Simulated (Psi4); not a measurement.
# M06-L/def2-SVPD run of CH2BrCl (bromochloromethane)

Aim: the energy change on altering one bond length of CH2BrCl (bromochloromethane) at M06-L/def2-SVPD, from 2 runs. 

The results are computed with Psi4 1.11.

16 further runs of the same task are left out: 16 that didn't finish.

### 1 The structure to begin with

CH2BrCl has 5 atoms, charge 0, and is taken as a singlet. SMILES: `ClCBr`. Geometry: relaxed at PBE0-D4/def2-TZVP.

Bond lengths: Cl1–C2 1.755 Å, C2–Br3 1.930 Å, C2–H4 1.085 Å, C2–H5 1.085 Å. Angles: Cl1–C2–Br3 113.3°, Cl1–C2–H4 108.8°, Cl1–C2–H5 108.8°, Br3–C2–H4 107.1°, Br3–C2–H5 107.1°, H4–C2–H5 111.8°.

### 2 Energy and gradient at M06-L/def2-SVPD

Contents of ch2brcl.py:

```python
import psi4

psi4.set_memory(2200000000)
psi4.set_num_threads(1)
psi4.core.set_output_file('run.log', False)

geom = psi4.geometry("""
0 1
Cl    -3.05221005     0.29969167     0.98061668
C      0.00090707     0.09312570    -0.29963497
Br     2.48017105    -1.13780410     2.07490039
H      0.60115967     1.96454038    -0.88216195
H     -0.03004665    -1.21955365    -1.87372014
units bohr
symmetry c1
no_reorient
no_com
""")

psi4.set_options({
    'basis': 'def2-SVPD',
    'puream': True,
    'e_convergence': 1e-09,
    'd_convergence': 1e-08,
    'scf_type': 'pk',
    'dft_radial_points': 99,
    'dft_spherical_points': 590,
})

energy_value, wavefunction = psi4.gradient('m06-l', return_wfn=True)
psi4.oeprop(wavefunction, 'MULLIKEN_CHARGES', 'DIPOLE', 'WIBERG_LOWDIN_INDICES')
print('gradient / Eh bohr^-1')
print(energy_value.np.round(6))
print(f'energy = {wavefunction.energy():.10f} Eh')
```

Started as:

```sh
python ch2brcl.py
```

run.log:

```text
[...]
  Running in c1 symmetry.
[...]
  Nuclear repulsion =  219.356437136673151
[...]
  Multiplicity = 1
[...]
  Nalpha       = 30
  Nbeta        = 30
[...]
    Number of basis functions: 104
[...]
   @RKS iter   1: -3072.72163124355120   -1.20321e+00   1.38135e-02 DIIS/ADIIS
[...]
   @RKS iter  12: -3073.08279385261085    4.54747e-13   2.66693e-09 DIIS
[...]
    Orbital Energies [Eh]
    ---------------------
    Doubly Occupied:
       1A   -482.087016     2A   -101.165421     3A    -62.364690
       4A    -56.089565     5A    -56.085065     6A    -56.084926
       7A    -10.176646     8A     -9.431285     9A     -8.707414
      10A     -7.145163    11A     -7.133549    12A     -7.133090
      13A     -6.486817    14A     -6.470635    15A     -6.470104
      16A     -2.557103    17A     -2.553572    18A     -2.553165
      19A     -2.540954    20A     -2.540953    21A     -0.855834
      22A     -0.759032    23A     -0.624002    24A     -0.459910
      25A     -0.433015    26A     -0.409308    27A     -0.298116
      28A     -0.296172    29A     -0.273081    30A     -0.268963
[...]
  @RKS Final Energy: -3073.08279385261085
   => Energetics <=
    Nuclear Repulsion Energy =            219.3564371366731507
    One-Electron Energy =               -4706.6734030944553524
    Two-Electron Energy =                1539.9115509600267160
    DFT Exchange-Correlation Energy =    -125.6773788548554478
    Empirical Dispersion Energy =           0.0000000000000000
    VV10 Nonlocal Energy =                  0.0000000000000000
    Total Energy =                      -3073.0827938526108483
[...]
  -Total Gradient:
     Atom            X                  Y                   Z
    ------   -----------------  -----------------  -----------------
       1        0.005740971692    -0.000829783705    -0.000989398929
       2       -0.001724393214     0.002188688299    -0.005933298168
       3       -0.002975850398     0.001087478201    -0.001597316858
       4       -0.001276222888    -0.004802658784     0.003077901172
       5        0.000153527809     0.002409367017     0.005323801401
[...]
 Multipole Moments:
 ------------------------------------------------------------------------------------
     Multipole            Electronic (a.u.)      Nuclear  (a.u.)        Total (a.u.)
 ------------------------------------------------------------------------------------
 L = 1.  Multiply by 2.5417464519 to convert [e a0] to [Debye]
 Dipole X            :        -35.3331766           35.4949713            0.1617947
 Dipole Y            :         33.5657758          -33.4246442            0.1411316
 Dipole Z            :        -85.2945066           84.7383053           -0.5562013
 Magnitude           :                                                    0.5962009
[...]
  Mulliken Charges: (a.u.)
   Center  Symbol    Alpha    Beta     Spin     Total
       1    CL     8.71740  8.71740  0.00000 -0.43481
       2     C     2.90748  2.90748  0.00000  0.18503
       3    BR    17.57817 17.57817  0.00000 -0.15634
       4     H     0.39847  0.39847  0.00000  0.20306
       5     H     0.39847  0.39847  0.00000  0.20305
   Total alpha = 30.00000, Total beta = 30.00000, Total charge =  0.00000
  Wiberg Bond Indices using Orthogonal Lowdin Orbitals:
[...]
```

Standard output:

```text
gradient / Eh bohr^-1
[[ 0.005741 -0.00083  -0.000989]
 [-0.001724  0.002189 -0.005933]
 [-0.002976  0.001087 -0.001597]
 [-0.001276 -0.004803  0.003078]
 [ 0.000154  0.002409  0.005324]]
energy = -3073.0827938526 Eh
```

Run time: 35 s. Hardware: 1 thread of AMD EPYC 7B13 (Zen 3), shared host; peak memory 1.1 GiB.

### 3 The distorted shape: the energy at M06-L/def2-SVPD

Contents of job.inp:

```
memory 2.2 GB

molecule {
  Cl    -3.189551     0.940259    -0.988966
  C     -1.573911     0.830949    -1.666446
  Br     1.312450    -0.602100     1.097990
  H     -1.256271     1.821259    -1.974706
  H     -1.590291     0.136309    -2.499416
  symmetry c1
  no_reorient
  no_com
}

set globals {
  basis def2-SVPD
  puream true
  e_convergence 1e-09
  d_convergence 1e-08
  scf_type pk
  dft_radial_points 99
  dft_spherical_points 590
}

e, wfn = energy("m06-l", return_wfn=True)
oeprop(wfn, "DIPOLE", "WIBERG_LOWDIN_INDICES", "LOWDIN_CHARGES", title="M06-L")
```

Started as:

```sh
psi4 job.inp job.out -n 1
```

job.out:

```text
[...]
  Running in c1 symmetry.
[...]
  Nuclear repulsion =  139.259440948824988
[...]
  Multiplicity = 1
[...]
  Nalpha       = 30
  Nbeta        = 30
[...]
    Number of basis functions: 104
[...]
   @RKS iter   1: -3072.29396352874664   -1.18297e+00   1.48805e-02 DIIS/ADIIS
[...]
   @RKS iter  38: -3072.94917897315190   -8.64020e-12   1.93459e-09 DIIS
[...]
    Orbital Energies [Eh]
    ---------------------
    Doubly Occupied:
       1A   -482.049561     2A   -101.231867     3A    -62.326670
       4A    -56.051784     5A    -56.046953     6A    -56.046952
       7A    -10.208510     8A     -9.495739     9A     -8.667365
      10A     -7.208479    11A     -7.200583    12A     -7.196609
      13A     -6.446989    14A     -6.430257    15A     -6.430255
      16A     -2.517229    17A     -2.513264    18A     -2.513263
      19A     -2.500731    20A     -2.500731    21A     -0.889803
      22A     -0.673250    23A     -0.672192    24A     -0.475947
      25A     -0.462630    26A     -0.390014    27A     -0.335558
      28A     -0.250602    29A     -0.238274    30A     -0.238269
[...]
  @RKS Final Energy: -3072.94917897315190
   => Energetics <=
    Nuclear Repulsion Energy =            139.2594409488249880
    One-Electron Energy =               -4546.8178049934685987
    Two-Electron Energy =                1460.1010678414627364
    DFT Exchange-Correlation Energy =    -125.4918827699708572
    Empirical Dispersion Energy =           0.0000000000000000
    VV10 Nonlocal Energy =                  0.0000000000000000
    Total Energy =                      -3072.9491789731519020
[...]
 Multipole Moments:
 ------------------------------------------------------------------------------------
     Multipole            Electronic (a.u.)      Nuclear  (a.u.)        Total (a.u.)
 ------------------------------------------------------------------------------------
 L = 1.  Multiply by 2.5417464519 to convert [e a0] to [Debye]
 Dipole X            :         37.4130615          -38.8842236           -1.4711621
 Dipole Y            :         -2.7255691            3.5038640            0.7782949
 Dipole Z            :        -15.0637773           13.5010160           -1.5627613
 Magnitude           :                                                    2.2830427
[...]
```

Run time: 67 s. Hardware: 1 thread of AMD EPYC 7B13 (Zen 3), shared host; peak memory 0.96 GiB.

### 4 Results

Level: M06-L/def2-SVPD.

```
                                                          quantity           value
                                         first shape: total energy  -3073.08279 Eh
                                        first shape: dipole moment          1.52 D
                                          first shape: HOMO energy        -7.32 eV
                                          first shape: LUMO energy        -1.49 eV
                                        first shape: HOMO–LUMO gap         5.83 eV
                             first shape: largest force on an atom      0.337 eV/Å
                                     distorted shape: total energy  -3072.94918 Eh
                                    distorted shape: dipole moment          5.80 D
                                      distorted shape: HOMO energy        -6.48 eV
                                      distorted shape: LUMO energy        -6.45 eV
                                    distorted shape: HOMO–LUMO gap         0.03 eV
energy change with the C2–Br3 bond stretched from 1.930 to 4.246 Å        3.636 eV
```

One bond (distorted shape) is far stretched, which a spin-restricted single reference describes badly; a broken-symmetry solution may lie lower. With the C2–Br3 bond stretched from 1.930 to 4.246 Å the energy rises by 3.64 eV (351 kJ/mol). The first shape isn't relaxed at this level, so the change isn't measured from a minimum. A restricted reference can't describe the breaking bond well at this length. The largest force (first shape) is 0.34 eV/Å: the shape isn't a stationary point for this species at this level.
